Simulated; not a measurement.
# Ta3AsAu2O13: band structure with LDA

Ta3AsAu2O13:

```xyz
19
Lattice="5.4020 0.0000 0.0000 -2.0180 5.6073 0.0000 -0.7205 -1.8688 8.4406" Properties=species:S:1:pos:R:3 pbc="T T T"
Ta    0.4002    2.1837    5.0501
Ta    1.8257    1.1438    1.5775
Ta    2.0558    4.8125    0.2330
As    2.8339    4.2867    5.5177
Au   -0.6527    2.7057    1.4549
Au    2.3553    0.2908    6.7965
O     0.1605   -0.0640    1.1950
O     4.6611   -1.5092    7.1855
O    -0.3867    0.3676    5.1916
O    -1.1933    3.4623    4.9263
O     1.2002    2.8654    0.5720
O     2.9819    1.6029    8.2786
O     2.2347   -0.9598    8.3246
O     0.8584    5.1430    1.7712
O     0.4916    1.8956    2.9547
O     3.0770    2.2992    2.4190
O     1.4103    3.9119    4.6513
O     0.5099    2.4957    6.8995
O     2.1718    1.3852    5.1867
```

The cell was built by a generator and needn't be a form met in nature.

```yaml
Program: an electronic-structure code
Task: band structure
Functional: LDA
Potentials_or_basis: built-in PAW
Cutoff: "420 eV (not typed: the program's choice for these potentials)"
k_mesh: 6 × 5 × 3
Occupations: fermi-dirac, width 0.05 eV
Spin: no spin polarisation
Path: "[[\"X\", \"G\", \"Y\"], [\"L\", \"G\", \"Z\"], [\"N\", \"G\", \"M\"], [\"R\", \"G\"]]"
Points_for_each_segment_of_the_path: 10
```

The pressure is -10.5 GPa and the largest force is 0.656 eV/Å. The band gap on the k mesh is 0.47 eV, indirect (least direct gap 0.55 eV). The band gap along the path is 0.42 eV, indirect (least direct gap 0.55 eV).

Forces in eV/Å, atoms in the order of the input:
```
Ta   0.149  0.023  0.148
Ta   0.116  0.101 -0.075
Ta  -0.025  0.079 -0.048
As  -0.079  0.065  0.043
Au   0.017 -0.158 -0.005
Au   0.035  0.260  0.252
O   -0.079  0.069 -0.298
O   -0.186 -0.099 -0.336
O    0.150 -0.090  0.126
O   -0.096 -0.050  0.255
O   -0.089  0.008  0.307
O   -0.200 -0.230  0.206
O    0.068  0.117 -0.006
O   -0.031  0.322 -0.570
O    0.007  0.124 -0.274
O    0.117 -0.203 -0.567
O    0.244 -0.296  0.462
O    0.289  0.019 -0.131
O   -0.408 -0.059  0.511
```

Stress tensor (GPa, compression positive):
```
-10.63   0.31   0.04
  0.31 -10.26   0.54
  0.04   0.54 -10.57
```

Levels at the corners of the path, in eV from the valence-band top:
```
point  band 81  band 82  band 83  band 84  band 85  band 86  band 87  band 88  band 89  band 90
    X    -0.85    -0.67    -0.60    -0.29    -0.14     0.49     1.69     3.27     3.41     3.59
    Γ    -0.67    -0.57    -0.51    -0.18    -0.16     0.56     1.84     3.05     3.27     3.57
    Y    -0.68    -0.57    -0.53    -0.15    -0.14     0.42     1.94     3.19     3.29     3.51
    L    -0.73    -0.68    -0.46    -0.26    -0.17     0.60     1.51     3.40     3.45     3.50
    Γ    -0.67    -0.57    -0.51    -0.18    -0.16     0.56     1.84     3.05     3.27     3.57
    Z    -0.65    -0.60    -0.54    -0.36    -0.30     0.57     1.97     3.01     3.37     3.64
    N    -0.68    -0.60    -0.57    -0.30     0.00     0.56     1.39     3.02     3.58     3.64
    Γ    -0.67    -0.57    -0.51    -0.18    -0.16     0.56     1.84     3.05     3.27     3.57
    M    -0.67    -0.65    -0.55    -0.41    -0.28     0.53     1.85     3.10     3.31     3.50
    R    -0.69    -0.65    -0.49    -0.28    -0.01     0.54     1.61     3.09     3.49     3.59
    Γ    -0.67    -0.57    -0.51    -0.18    -0.16     0.56     1.84     3.05     3.27     3.57
```

It took 60 s on 8 threads of Arm Neoverse V2, with other jobs on the host, peak memory 2.5 GiB.

Caveat: the k mesh misses the band edges, so the gap on the mesh is wider than the one along the path; the pressure holds a Pulay correction of +0.9 GPa for the finite cutoff; spin-orbit coupling is left out, which moves the levels of the heavy elements; the PAW data sets come from PBE, with cores solved anew for the run's functional, which leaves a small shift of forces and pressure. Expect the measured gap to be larger: semilocal functionals such as LDA lack the derivative discontinuity.
